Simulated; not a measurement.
**Yb (bcc): from the first guess to the electronic structure**

What volume does Yb (bcc) take, and is it a metal or an insulator at this level? The pressure is brought towards zero step by step, and the electronic structure follows. The run doesn't test whether this is the element's stable form.

Method: DFT r²SCAN, scalar-relativistic, plane waves, PAW (the target; the first runs use scalar-relativistic PBE).

## 1. Starting point

The structure is cubic, space group Im-3m (No. 229). Conventional cell: a = 4.357 Å, b = 4.357 Å, c = 4.357 Å, α = 90.00°, β = 90.00°, γ = 90.00°. Around Yb (site symmetry m-3m) lie 8 Yb at 3.77 Å.

Structure file:

```xyz
1
Lattice="-2.1787 2.1787 2.1787 2.1787 -2.1787 2.1787 2.1787 2.1787 -2.1787" Properties=species:S:1:pos:R:3 pbc="T T T"
Yb    0.0000    0.0000    0.0000
```

## 2. At the starting volume (PBE, 6×6×6 mesh)

Contents of input.yaml:

```yaml
crystal:
  lattice:
    - [-2.1787081677, 2.1787081677, 2.1787081677]
    - [2.1787081677, -2.1787081677, 2.1787081677]
    - [2.1787081677, 2.1787081677, -2.1787081677]
  atoms:
    - { symbol: Yb, position: [0.0, 0.0, 0.0] }
basis:
  ecutwfc: 420
  ecutrho_ratio: 4
kpoints:
  mp_grid: { grid: [6, 6, 6] }
hamiltonian:
  xc: pbe
scf:
  occupations: { method: gaussian, width: 0.05 }
output:
  forces: true
  stress: true
  eigenvalues: true
```

The program printed, cut to the lines that bear on the results:

```text
Warning: RAYON_NUM_THREADS=2 ignored (pool sized by the plan → 2); use --threads N
[...]
Pseudopotentials: kind: paw
Pseudopotential: Yb, paw, valence charge 24, recommended cutoff 420 eV (normal), Yb.paw
Functional definition: PBE
[...]
Crystal: 1 atoms, lattice volume = 41.367 Å³
Basis set: ecut = 420 eV, 791 PW (Γ), exchange–correlation on 54×54×54 points (8 copies of the dense FFT grid, shifted against one another)
Bands: 16, of which v1, the nominal top of the filled ones, is band 12 counted from 1 (11 counted from 0)
Symmetry: 48 space group operations
Space group: Im-3m (ITA 229), of the structure as read, at distance tolerance 3.5e-5 Å
k-points: 16 of 216
[...]
SCF iter   1: F=—  HF=-13794.981603 eV  |F-HF|=—  |Δ(HF+E_count)|=         —  Δρ=1.06e-2  dr2=4.27e-2  ethr=1.77e-3  ⟨swp⟩=5.8  Hψ=1208  notcnv=0
[...]
SCF iter   7: F=-13794.966059 eV  HF=-13794.966059 eV  |F-HF|=9.18e-9  |Δ(HF+E_count)|=   1.61e-7  Δρ=4.30e-6  dr2=6.68e-9  ethr=4.17e-10  ⟨swp⟩=4.8  Hψ=1324  notcnv=0
[...]
SCF converged after 7 iterations
Free energy (F): -13794.966059 eV
[...]
E sigma→0 (E₀):  -13794.965256 eV
Entropy (-TS):   -0.001606 eV (-1.606 meV/atom)
Fermi energy:    9.019419 eV
[...]
--- Forces (eV/Å), atoms counted from 1 ---
  atom   1  Yb     0.00000000    -0.00000000     0.00000000
[...]
--- Stress (GPa, compression-positive) ---
       -2.760903       0.000000      -0.000000
        0.000000      -2.760903       0.000000
       -0.000000       0.000000      -2.760903
  P = ⅓ Tr σ = -2.7609 GPa (-27.609 kbar)
--- Band table (eV; the first three rows and the last of 16) ---
  k-point 0: bands = ["-42.6737", "-14.9685", "-14.9685", "-14.9685", "4.1837", "8.6260", "8.6260", "8.6260", "8.7218", "8.7218", "8.7218", "8.7427", "11.8168", "11.8168", "11.8168", "13.4865"]
[...]
```

Run time: 0.92 s. Hardware: 2 threads of an Arm CPU, shared host; peak memory 0.28 GiB.

Result: volume 41.367 Å³/atom, pressure -2.76 GPa, a metal on this mesh.

## 3. Stepping to 40.606 Å³/atom (PBE, 6×6×6 mesh)

Edit input.yaml of step 2 so:

```diff
@@ -2,5 +2,5 @@
   lattice:
-    - [-2.1787081677, 2.1787081677, 2.1787081677]
-    - [2.1787081677, -2.1787081677, 2.1787081677]
-    - [2.1787081677, 2.1787081677, -2.1787081677]
+    - [-2.1652581911, 2.1652581911, 2.1652581911]
+    - [2.1652581911, -2.1652581911, 2.1652581911]
+    - [2.1652581911, 2.1652581911, -2.1652581911]
   atoms:
```

The program printed, cut to the lines that bear on the results:

```text
Warning: RAYON_NUM_THREADS=2 ignored (pool sized by the plan → 2); use --threads N
[...]
[... 3 set-up lines as earlier in the session ...]
[...]
Crystal: 1 atoms, lattice volume = 40.606 Å³
Basis set: ecut = 420 eV, 791 PW (Γ), exchange–correlation on 54×54×54 points (8 copies of the dense FFT grid, shifted against one another)
Bands: 16, of which v1, the nominal top of the filled ones, is band 12 counted from 1 (11 counted from 0)
[... 1 set-up line as earlier in the session ...]
Space group: Im-3m (ITA 229), of the structure as read, at distance tolerance 3.4e-5 Å
k-points: 16 of 216
[...]
SCF iter   1: F=—  HF=-13794.994230 eV  |F-HF|=—  |Δ(HF+E_count)|=         —  Δρ=1.11e-2  dr2=4.52e-2  ethr=1.77e-3  ⟨swp⟩=5.5  Hψ=1211  notcnv=0
[...]
SCF iter   7: F=-13794.978728 eV  HF=-13794.978728 eV  |F-HF|=2.73e-9  |Δ(HF+E_count)|=   6.77e-8  Δρ=1.55e-6  dr2=9.40e-10  ethr=4.17e-10  ⟨swp⟩=6.2  Hψ=1325  notcnv=0
[...]
SCF converged after 7 iterations
Free energy (F): -13794.978728 eV
[...]
E sigma→0 (E₀):  -13794.977923 eV
Entropy (-TS):   -0.001610 eV (-1.610 meV/atom)
Fermi energy:    9.208338 eV
[...]
--- Forces (eV/Å), atoms counted from 1 ---
  atom   1  Yb     0.00000000    -0.00000000     0.00000000
[...]
--- Stress (GPa, compression-positive) ---
       -2.570904       0.000000      -0.000000
        0.000000      -2.570904      -0.000000
       -0.000000       0.000000      -2.570904
  P = ⅓ Tr σ = -2.5709 GPa (-25.709 kbar)
--- Band table (eV; the first three rows and the last of 16) ---
  k-point 0: bands = ["-42.4602", "-14.7459", "-14.7459", "-14.7459", "4.3444", "8.8227", "8.8227", "8.8227", "8.9222", "8.9222", "8.9222", "8.9437", "12.0371", "12.0371", "12.0371", "13.7350"]
[...]
```

Run time: 0.44 s. Hardware: 2 threads of an Arm CPU, shared host; peak memory 0.28 GiB.

This gives: volume 40.606 Å³/atom, pressure -2.57 GPa, no gap.

## 4. Volume 36.545 Å³/atom (PBE, 6×6×6 mesh)

Edit input.yaml of step 3 so:

```diff
@@ -2,5 +2,5 @@
   lattice:
-    - [-2.1652581911, 2.1652581911, 2.1652581911]
-    - [2.1652581911, -2.1652581911, 2.1652581911]
-    - [2.1652581911, 2.1652581911, -2.1652581911]
+    - [-2.0905337984, 2.0905337984, 2.0905337984]
+    - [2.0905337984, -2.0905337984, 2.0905337984]
+    - [2.0905337984, 2.0905337984, -2.0905337984]
   atoms:
```

The program printed, cut to the lines that bear on the results:

```text
Warning: RAYON_NUM_THREADS=2 ignored (pool sized by the plan → 2); use --threads N
[...]
[... 3 set-up lines as earlier in the session ...]
[...]
Crystal: 1 atoms, lattice volume = 36.545 Å³
Basis set: ecut = 420 eV, 683 PW (Γ), exchange–correlation on 50×50×50 points (8 copies of the dense FFT grid, shifted against one another)
Bands: 16, of which v1, the nominal top of the filled ones, is band 12 counted from 1 (11 counted from 0)
[... 1 set-up line as earlier in the session ...]
Space group: Im-3m (ITA 229), of the structure as read, at distance tolerance 3.3e-5 Å
k-points: 16 of 216
[...]
SCF iter   1: F=—  HF=-13795.041996 eV  |F-HF|=—  |Δ(HF+E_count)|=         —  Δρ=1.37e-2  dr2=5.94e-2  ethr=1.77e-3  ⟨swp⟩=5.3  Hψ=1253  notcnv=0
[...]
SCF iter   7: F=-13795.027348 eV  HF=-13795.027348 eV  |F-HF|=4.60e-8  |Δ(HF+E_count)|=   6.37e-7  Δρ=1.44e-5  dr2=7.12e-8  ethr=4.17e-10  ⟨swp⟩=5.6  Hψ=1504  notcnv=0
[...]
SCF converged after 7 iterations
Free energy (F): -13795.027348 eV
[...]
E sigma→0 (E₀):  -13795.026501 eV
Entropy (-TS):   -0.001696 eV (-1.696 meV/atom)
Fermi energy:    10.350199 eV
[...]
--- Forces (eV/Å), atoms counted from 1 ---
  atom   1  Yb     0.00000000     0.00000000     0.00000000
[...]
--- Stress (GPa, compression-positive) ---
       -1.129500      -0.000000       0.000000
       -0.000000      -1.129500      -0.000000
        0.000000      -0.000000      -1.129500
  P = ⅓ Tr σ = -1.1295 GPa (-11.295 kbar)
--- Band table (eV; the first three rows and the last of 16) ---
  k-point 0: bands = ["-41.1878", "-13.4132", "-13.4132", "-13.4132", "5.3256", "9.9954", "9.9954", "9.9954", "10.1181", "10.1181", "10.1181", "10.1439", "13.3535", "13.3535", "13.3535", "15.2202"]
[...]
```

It took 0.4 s on 2 threads of an Arm CPU, shared host; peak memory 0.27 GiB.

In short: volume 36.545 Å³/atom, pressure -1.13 GPa, metallic.

## 5. Next volume: 34.500 Å³/atom (PBE, 6×6×6 mesh)

Edit input.yaml of step 4 so:

```diff
@@ -2,5 +2,5 @@
   lattice:
-    - [-2.0905337984, 2.0905337984, 2.0905337984]
-    - [2.0905337984, -2.0905337984, 2.0905337984]
-    - [2.0905337984, 2.0905337984, -2.0905337984]
+    - [-2.0507814596, 2.0507814596, 2.0507814596]
+    - [2.0507814596, -2.0507814596, 2.0507814596]
+    - [2.0507814596, 2.0507814596, -2.0507814596]
   atoms:
```

The program printed, cut to the lines that bear on the results:

```text
Warning: RAYON_NUM_THREADS=2 ignored (pool sized by the plan → 2); use --threads N
[...]
[... 3 set-up lines as earlier in the session ...]
[...]
Crystal: 1 atoms, lattice volume = 34.500 Å³
Basis set: ecut = 420 eV, 675 PW (Γ), exchange–correlation on 48×48×48 points (8 copies of the dense FFT grid, shifted against one another)
Bands: 16, of which v1, the nominal top of the filled ones, is band 12 counted from 1 (11 counted from 0)
[... 2 set-up lines as earlier in the session ...]
k-points: 16 of 216
[...]
SCF iter   1: F=—  HF=-13795.048221 eV  |F-HF|=—  |Δ(HF+E_count)|=         —  Δρ=1.44e-2  dr2=5.97e-2  ethr=1.77e-3  ⟨swp⟩=5.3  Hψ=1241  notcnv=0
[...]
SCF iter   8: F=-13795.035105 eV  HF=-13795.035105 eV  |F-HF|=2.89e-9  |Δ(HF+E_count)|=   3.19e-8  Δρ=2.24e-6  dr2=1.91e-9  ethr=2.18e-10  ⟨swp⟩=5.1  Hψ=1015  notcnv=0
[...]
SCF converged after 8 iterations
Free energy (F): -13795.035105 eV
[...]
E sigma→0 (E₀):  -13795.034183 eV
Entropy (-TS):   -0.001845 eV (-1.845 meV/atom)
Fermi energy:    11.030002 eV
[...]
--- Forces (eV/Å), atoms counted from 1 ---
  atom   1  Yb    -0.00000000    -0.00000000    -0.00000000
[...]
--- Stress (GPa, compression-positive) ---
       -0.033636      -0.000000      -0.000000
        0.000000      -0.033636       0.000000
       -0.000000      -0.000000      -0.033636
  P = ⅓ Tr σ = -0.0336 GPa (-0.336 kbar)
--- Band table (eV; the first three rows and the last of 16) ---
  k-point 0: bands = ["-40.4444", "-12.6304", "-12.6304", "-12.6304", "5.9160", "10.6813", "10.6813", "10.6813", "10.8187", "10.8187", "10.8187", "10.8472", "14.1243", "14.1243", "14.1243", "16.0901"]
[...]
```

It took 0.41 s on 2 threads of an Arm CPU, shared host; peak memory 0.27 GiB.

Result: volume 34.500 Å³/atom, pressure -0.03 GPa, a metal on this mesh.

## 6. First run at r²SCAN

Edit input.yaml of step 5 so:

```diff
@@ -8,8 +8,8 @@
 basis:
-  ecutwfc: 420
+  ecutwfc: 500
   ecutrho_ratio: 4
 kpoints:
-  mp_grid: { grid: [6, 6, 6] }
+  mp_grid: { grid: [14, 14, 14] }
 hamiltonian:
-  xc: pbe
+  xc: r2scan
 scf:
```

The program printed, cut to the lines that bear on the results:

```text
Warning: RAYON_NUM_THREADS=2 ignored (pool sized by the plan → 2); use --threads N
[...]
[... 1 set-up line as earlier in the session ...]
Pseudopotential: Yb, paw, valence charge 24, recommended cutoff 500 eV (meta_gga), Yb.paw
Functional definition: r2SCAN
[...]
Crystal: 1 atoms, lattice volume = 34.500 Å³
Basis set: ecut = 500 eV, 887 PW (Γ), exchange–correlation on 108×108×108 points (64 copies of the dense FFT grid, shifted against one another)
Bands: 16, of which v1, the nominal top of the filled ones, is band 12 counted from 1 (11 counted from 0)
[... 2 set-up lines as earlier in the session ...]
k-points: 104 of 2744
[...]
SCF iter   1: F=—  HF=-13805.928823 eV  |F-HF|=—  |Δ(HF+E_count)|=         —  Δρ=4.00e-2  dr2=4.72e-1  dr2_τ=1.33e-3  ethr=1.77e-3  ⟨swp⟩=5.4  Hψ=7946  notcnv=0
[...]
SCF iter  13: F=-13805.858032 eV  HF=-13805.858032 eV  |F-HF|=2.46e-8  |Δ(HF+E_count)|=   1.34e-7  Δρ=1.36e-5  dr2=4.30e-8  dr2_τ=2.29e-9  ethr=4.17e-10  ⟨swp⟩=3.9  Hψ=6820  notcnv=0
[...]
SCF converged after 13 iterations
Free energy (F): -13805.858032 eV
[...]
E sigma→0 (E₀):  -13805.857215 eV
Entropy (-TS):   -0.001633 eV (-1.633 meV/atom)
Fermi energy:    11.043058 eV
[...]
--- Forces (eV/Å), atoms counted from 1 ---
  atom   1  Yb     0.00000000    -0.00000000     0.00000000
[...]
--- Stress (GPa, compression-positive) ---
       -0.418679       0.000000      -0.000000
        0.000000      -0.418679      -0.000000
        0.000000       0.000000      -0.418679
  P = ⅓ Tr σ = -0.4187 GPa (-4.187 kbar)
--- Band table (eV; the first three rows and the last of 104) ---
  k-point 0: bands = ["-42.1206", "-13.6771", "-13.6771", "-13.6771", "5.6533", "10.6435", "10.6435", "10.6435", "10.7367", "10.7367", "10.7367", "10.7405", "14.4319", "14.4319", "14.4319", "16.3676"]
[...]
```

Wall time 4.8 s (2 threads of an Arm CPU, shared host); peak memory 0.44 GiB.

In short: volume 34.500 Å³/atom, pressure -0.42 GPa, metallic.

## 7. Stepping to 34.362 Å³/atom

Edit input.yaml of step 6 so:

```diff
@@ -2,5 +2,5 @@
   lattice:
-    - [-2.0507814596, 2.0507814596, 2.0507814596]
-    - [2.0507814596, -2.0507814596, 2.0507814596]
-    - [2.0507814596, 2.0507814596, -2.0507814596]
+    - [-2.0480434304, 2.0480434304, 2.0480434304]
+    - [2.0480434304, -2.0480434304, 2.0480434304]
+    - [2.0480434304, 2.0480434304, -2.0480434304]
   atoms:
```

The program printed, cut to the lines that bear on the results:

```text
Warning: RAYON_NUM_THREADS=2 ignored (pool sized by the plan → 2); use --threads N
[...]
[... 3 set-up lines as earlier in the session ...]
[...]
Crystal: 1 atoms, lattice volume = 34.362 Å³
Basis set: ecut = 500 eV, 887 PW (Γ), exchange–correlation on 108×108×108 points (64 copies of the dense FFT grid, shifted against one another)
Bands: 16, of which v1, the nominal top of the filled ones, is band 12 counted from 1 (11 counted from 0)
[... 2 set-up lines as earlier in the session ...]
k-points: 104 of 2744
[...]
SCF iter   1: F=—  HF=-13805.929093 eV  |F-HF|=—  |Δ(HF+E_count)|=         —  Δρ=4.01e-2  dr2=4.73e-1  dr2_τ=1.35e-3  ethr=1.77e-3  ⟨swp⟩=5.4  Hψ=7927  notcnv=0
[...]
SCF iter  13: F=-13805.858360 eV  HF=-13805.858360 eV  |F-HF|=4.19e-9  |Δ(HF+E_count)|=   1.63e-7  Δρ=7.66e-6  dr2=1.44e-8  dr2_τ=2.23e-9  ethr=4.17e-10  ⟨swp⟩=3.9  Hψ=6746  notcnv=0
[...]
SCF converged after 13 iterations
Free energy (F): -13805.858360 eV
[...]
E sigma→0 (E₀):  -13805.857525 eV
Entropy (-TS):   -0.001669 eV (-1.669 meV/atom)
Fermi energy:    11.093612 eV
[...]
--- Forces (eV/Å), atoms counted from 1 ---
  atom   1  Yb     0.00000000    -0.00000000     0.00000000
[...]
--- Stress (GPa, compression-positive) ---
       -0.340245      -0.000000      -0.000000
       -0.000000      -0.340245       0.000000
       -0.000000       0.000000      -0.340245
  P = ⅓ Tr σ = -0.3402 GPa (-3.402 kbar)
--- Band table (eV; the first three rows and the last of 104) ---
  k-point 0: bands = ["-42.0672", "-13.6209", "-13.6209", "-13.6209", "5.6961", "10.6927", "10.6927", "10.6927", "10.7869", "10.7869", "10.7869", "10.7909", "14.4874", "14.4874", "14.4874", "16.4291"]
[...]
```

It took 4.3 s on 2 threads of an Arm CPU, shared host; peak memory 0.44 GiB.

Result: volume 34.362 Å³/atom, pressure -0.34 GPa, metallic.

## 8. Volume 33.796 Å³/atom

Edit input.yaml of step 7 so:

```diff
@@ -2,5 +2,5 @@
   lattice:
-    - [-2.0480434304, 2.0480434304, 2.0480434304]
-    - [2.0480434304, -2.0480434304, 2.0480434304]
-    - [2.0480434304, 2.0480434304, -2.0480434304]
+    - [-2.0367451874, 2.0367451874, 2.0367451874]
+    - [2.0367451874, -2.0367451874, 2.0367451874]
+    - [2.0367451874, 2.0367451874, -2.0367451874]
   atoms:
```

The program printed, cut to the lines that bear on the results:

```text
Warning: RAYON_NUM_THREADS=2 ignored (pool sized by the plan → 2); use --threads N
[...]
[... 3 set-up lines as earlier in the session ...]
[...]
Crystal: 1 atoms, lattice volume = 33.796 Å³
Basis set: ecut = 500 eV, 887 PW (Γ), exchange–correlation on 108×108×108 points (64 copies of the dense FFT grid, shifted against one another)
Bands: 16, of which v1, the nominal top of the filled ones, is band 12 counted from 1 (11 counted from 0)
[... 1 set-up line as earlier in the session ...]
Space group: Im-3m (ITA 229), of the structure as read, at distance tolerance 3.2e-5 Å
k-points: 104 of 2744
[...]
SCF iter   1: F=—  HF=-13805.929242 eV  |F-HF|=—  |Δ(HF+E_count)|=         —  Δρ=4.06e-2  dr2=4.76e-1  dr2_τ=1.46e-3  ethr=1.77e-3  ⟨swp⟩=5.8  Hψ=7791  notcnv=0
[...]
SCF iter  12: F=-13805.858972 eV  HF=-13805.858972 eV  |F-HF|=2.44e-10  |Δ(HF+E_count)|=   2.94e-7  Δρ=7.43e-6  dr2=1.20e-8  dr2_τ=5.59e-8  ethr=4.17e-10  ⟨swp⟩=5.7  Hψ=7949  notcnv=0
[...]
SCF converged after 12 iterations
Free energy (F): -13805.858972 eV
[...]
E sigma→0 (E₀):  -13805.858075 eV
Entropy (-TS):   -0.001793 eV (-1.793 meV/atom)
Fermi energy:    11.304885 eV
[...]
--- Forces (eV/Å), atoms counted from 1 ---
  atom   1  Yb     0.00000000    -0.00000000     0.00000000
[...]
--- Stress (GPa, compression-positive) ---
       -0.002855       0.000000       0.000000
       -0.000000      -0.002855      -0.000000
        0.000000       0.000000      -0.002855
  P = ⅓ Tr σ = -0.0029 GPa (-0.029 kbar)
--- Band table (eV; the first three rows and the last of 104) ---
  k-point 0: bands = ["-41.8441", "-13.3856", "-13.3856", "-13.3856", "5.8756", "10.8988", "10.8988", "10.8988", "10.9970", "10.9970", "10.9970", "11.0016", "14.7190", "14.7190", "14.7190", "16.6860"]
[...]
```

Run time: 4.1 s. Hardware: 2 threads of an Arm CPU, shared host; peak memory 0.43 GiB.

In short: volume 33.796 Å³/atom, pressure 0.00 GPa, metallic.

## 9. Pressure against volume so far

```csv
step,level,mesh,relaxed,volume (Å³/atom),pressure (GPa)
2,PBE,6×6×6,nothing,41.367,-2.76
3,PBE,6×6×6,nothing,40.606,-2.57
4,PBE,6×6×6,nothing,36.545,-1.13
5,PBE,6×6×6,nothing,34.500,-0.03
6,r²SCAN,14×14×14,nothing,34.500,-0.42
7,r²SCAN,14×14×14,nothing,34.362,-0.34
8,r²SCAN,14×14×14,nothing,33.796,0.00
```

How the cell compares, before and after:

| cell as typed | before | after | change |
| --- | --- | --- | --- |
| a (Å) | 3.774 | 3.528 | -6.5 % |
| b (Å) | 3.774 | 3.528 | -6.5 % |
| c (Å) | 3.774 | 3.528 | -6.5 % |
| volume (Å³/atom) | 41.367 | 33.796 | -18.3 % |
| shortest distance (Å) | 3.774 | 3.528 | -6.5 % |
| space group | Im-3m | Im-3m | same |

(Continued in part 2 of 2.)
